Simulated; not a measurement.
# Mo2C: the cost of one run

Program: an electronic-structure code. Level of theory: DFT, PBE, plane-wave PAW, default files, scalar-relativistic, frozen cores, as far as a step names no other. These are calculated values, not measurements.

## 1. The system as given

It takes space group Pbcn (No. 60, orthorhombic). The conventional cell has a = 4.735 Å, b = 6.025 Å, c = 5.210 Å, α = 90.00°, β = 90.00°, γ = 90.00°. Mo (site symmetry 1) is surrounded by 3 C at 2.09 to 2.12 Å. C (site symmetry 2) has 6 Mo at 2.09 to 2.12 Å as nearest neighbours.

Structure file:

```cif
data_structure
_symmetry_space_group_name_H-M 'Pbcn'
_symmetry_Int_Tables_number 60
_cell_length_a 4.7350
_cell_length_b 6.0250
_cell_length_c 5.2100
_cell_angle_alpha 90.000
_cell_angle_beta 90.000
_cell_angle_gamma 90.000
_cell_volume 148.63
loop_
_atom_site_label
_atom_site_type_symbol
_atom_site_symmetry_multiplicity
_atom_site_Wyckoff_symbol
_atom_site_fract_x
_atom_site_fract_y
_atom_site_fract_z
_atom_site_occupancy
Mo1 Mo 8 d 0.24500 0.12500 0.08300 1
C1 C 4 c 0.00000 0.37500 0.25000 1
```

The earlier run gave: no gap over 0.1 eV on the mesh, largest force 0.562 eV/Å, pressure 3.0 GPa.

The printed gradients, by site:

| site | atoms | first shell | V_zz (10²¹ V/m²) | η | C_Q (MHz) |
| --- | --- | --- | --- | --- | --- |
| Mo | 1, 2, 3, 4, … | 3 C at 2.09–2.12 Å | -6.90 | 0.45 | 3.67 (⁹⁵Mo) |
| C | 9, 10, 11, 12 | 6 Mo at 2.09–2.12 Å | 0.22 | 0.33 | – |

C_Q = eQV_zz/h, which is 24.18 MHz for Q = 1 b and V_zz = 10²¹ V/m²; η = (V_xx − V_yy)/V_zz. Nuclear quadrupole moments: year-2017 set (Pyykkö). A dash under C_Q marks elements without a common quadrupolar isotope.

## 2. Ions relaxed at fixed cell

input.yaml

```yaml
crystal:
  lattice:
    - [4.735, 0.0, 0.0]
    - [0.0, 6.025, 0.0]
    - [0.0, 0.0, 5.21]
  atoms:
    - { symbol: Mo, position: [0.245, 0.125, 0.083] }
    - { symbol: Mo, position: [0.255, 0.375, 0.583] }
    - { symbol: Mo, position: [0.745, 0.375, 0.917] }
    - { symbol: Mo, position: [0.755, 0.125, 0.417] }
    - { symbol: Mo, position: [0.755, 0.875, 0.917] }
    - { symbol: Mo, position: [0.745, 0.625, 0.417] }
    - { symbol: Mo, position: [0.255, 0.625, 0.083] }
    - { symbol: Mo, position: [0.245, 0.875, 0.583] }
    - { symbol: C, position: [0.0, 0.375, 0.25] }
    - { symbol: C, position: [0.5, 0.125, 0.75] }
    - { symbol: C, position: [0.0, 0.625, 0.75] }
    - { symbol: C, position: [0.5, 0.875, 0.25] }
kpoints:
  mp_grid: { grid: [9, 7, 9] }
scf:
  occupations: { method: fermi_dirac, width: 0.05 }
hamiltonian:
  xc: pbe
  pseudopotentials: { kind: paw, frozen_core: stored }
output:
  forces: true
  stress: true
  populations: true
  efg: { quadrupole_moments_barn: { Mo: -0.022 } }
relax:
  f_tol: 0.02
  max_steps: 60
```

Command:

```bash
$ dft run input.yaml --threads 4 --pin off --max-ram 8192MiB --backend cpu --events-out ev --progress --plain --runs-dir out
```

What time and memory should one allow on 4 threads of Intel Xeon Platinum 8375C at 2.90GHz (Ice Lake), shared host?

About 59 s, with a peak of 1.3 GiB.
